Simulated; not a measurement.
# MnFeSi2: what a guessed cell relaxes into, part 2 of 2

Where does this trial cell of MnFeSi2 go when cell and atoms are let free?

DFT PBE, scalar-relativistic, plane waves, PAW. The steps go on from the part before.

## Step 4: Relaxation on the finer mesh

The end of the coarse run is made exact in the group found at a tolerance of 0.06 Å and reduced to its primitive cell.

input.yaml

```yaml
crystal:
  lattice:
    - [4.0223648632, 0.0, 0.0]
    - [-2.0111824316, 3.4834701549, 0.0]
    - [0.0, 0.0, 4.8206736937]
  atoms:
    - { symbol: Mn, position: [0.0, 0.0, 0.0], spin: 4.44 }
    - { symbol: Fe, position: [0.0, 0.0, 0.5], spin: 0.43 }
    - { symbol: Si, position: [0.3333333333, 0.6666666667, 0.5] }
    - { symbol: Si, position: [0.6666666667, 0.3333333333, 0.5] }
basis:
  ecutwfc: 420
kpoints:
  mp_grid: { grid: [12, 12, 10] }
hamiltonian:
  xc: pbe
scf:
  occupations: { method: gaussian, width: 0.1 }
output:
  forces: true
  stress: true
  eigenvalues: true
  populations: true
magnetization:
  spin_polarized: true
relax:
  adjacent_minimum: "off"
  f_tol: 0.01
  max_steps: 80
  cell: { stress_tol: 0.05 }
```

The run is started by

```bash
dft run input.yaml --threads 1 --pin off --max-ram 2560MiB --backend cpu --events-out ev --progress --plain --runs-dir out
```

What it wrote (excerpt; [...] marks lines left out):

```text
Warning: RAYON_NUM_THREADS=1 ignored (pool sized by the plan → 1); use --threads N
[...]
Pseudopotentials: kind: paw
Pseudopotential: Mn, paw, valence charge 15, recommended cutoff 420 eV (normal), Mn.paw
Pseudopotential: Fe, paw, valence charge 16, recommended cutoff 420 eV (normal), Fe.paw
Pseudopotential: Si, paw, valence charge 4, recommended cutoff 420 eV (normal), Si.paw
Functional definition: PBE
[...]
Crystal: 4 atoms, lattice volume = 67.546 Å³
Basis set: ecut = 420 eV, 1325 PW (Γ), exchange–correlation on 54×54×72 points (8 copies of the dense FFT grid, shifted against one another)
Bands: 27, of which v1, the nominal top of the filled ones, is band 20 counted from 1 (19 counted from 0)
Symmetry: 24 space group operations
Space group: P6/mmm (ITA 191), of the structure as read, at distance tolerance 4.1e-5 Å
[...]
  P = ⅓ Tr σ = -0.0135 GPa (-0.135 kbar)
--- Band table (eV; the first three rows and the last of 228) ---
[... band rows left out ...]
[...]
--- Relaxed structure (3 steps of the walk, 3 accepted, 1 SCFs on fresh bases) ---
  F+E_penalty+E_count = -9649.47944615 eV   max|allowed force component| = 3.354e-17 eV/Å   (the final SCF, on the basis selected at the relaxed cell)
  cell:  # Å, volume = 67.6034 Å³
    - [4.026064043369476, 0.0, 0.0]
    - [-2.013032021684738, 3.48667373882106, 0.0]
    - [0.0, 0.0, 4.815892583435283]
  atoms:
    - { symbol: Mn, position: [-5.817536070901994e-35, -3.455480201437827e-35, 0.0] }
    - { symbol: Fe, position: [1.1589885420928865e-35, 9.214613870500867e-36, 0.5] }
    - { symbol: Si, position: [0.3333333333333333, 0.6666666666666667, 0.5] }
    - { symbol: Si, position: [0.6666666666666667, 0.33333333333333326, 0.5] }
--- Löwdin populations: 4 sites ---
  site symbol       q [e]    m [muB]
     0     Mn     14.3159     4.5418
     1     Fe     15.9474     0.3802
     2     Si      4.0990    -0.0552
     3     Si      4.0990    -0.0552
  spilling = 0.013814 (of n_electrons = 39.000000)
```

Run time: 2.5 min. Hardware: 1 thread of Intel Xeon Platinum 8259CL at 2.50GHz (Skylake/Cascade Lake), shared host; peak memory 0.64 GiB.

Relaxation path:

```
step  energy from step 1 (eV/cell)  largest force component (eV/Å)  pressure (GPa)  volume (Å³)
   1                        0.0000                          0.0000            0.11        67.55
   2                       -0.0001                          0.0000            0.08        67.55
   3                       -0.0001                          0.0000           -0.01        67.60
   4                       -0.0001                          0.0000           -0.01        67.60
```

Step 1 is the start. Step 4 repeats the geometry before it on a plane-wave basis chosen anew for that cell, so its energy need not be comparable with the rows above.

|  | before | after | change |
| --- | --- | --- | --- |
| a (Å) | 4.022 | 4.026 | +0.1 % |
| b (Å) | 4.022 | 4.026 | +0.1 % |
| c (Å) | 4.821 | 4.816 | -0.1 % |
| volume (Å³/atom) | 16.89 | 16.90 | +0.1 % |
| shortest distance (Å) | 2.322 | 2.324 | +0.1 % |
| space group (0.01 Å) | P6/mmm | P6/mmm | same |

Forces and stress were held to the start's 24 operations: a distortion of lower symmetry was not tested.

By site:

```
atom  moment in the atom's sphere (μB)  Löwdin electrons
 Mn1                              4.03             14.32
 Fe2                              0.36             15.95
 Si3                             -0.01              4.10
 Si4                             -0.01              4.10
```

The Löwdin counts miss 0.54 of the 39 electrons, which the atomic orbitals do not span, so they are no charges.

## Step 5: Summary of results

What follows sums up all 2 parts. Changes of volume or cell count from the first structure of part 1.

| quantity | value |
| --- | --- |
| symmetry at the end (tolerance 0.05 Å) | space group P6/mmm (No. 191) |
| conventional cell | a = 4.026 Å, b = 4.026 Å, c = 4.816 Å, α = 90.00°, β = 90.00°, γ = 120.00° |
| volume | 16.90 Å³/atom |
| energy over the elements | +0.37 eV/atom |
| gap on the mesh | none (metal) |
| total moment | 4.83 μB/cell |

What this shows: The space group P6/mmm (No. 191) is kept, and the volume per atom grows by 6.8 % from the first guess. The formation energy is positive, so the separate elements lie lower. No finished test with a distortion of lower symmetry is shown, so the end may be a saddle point. Other magnetic orders were not searched.
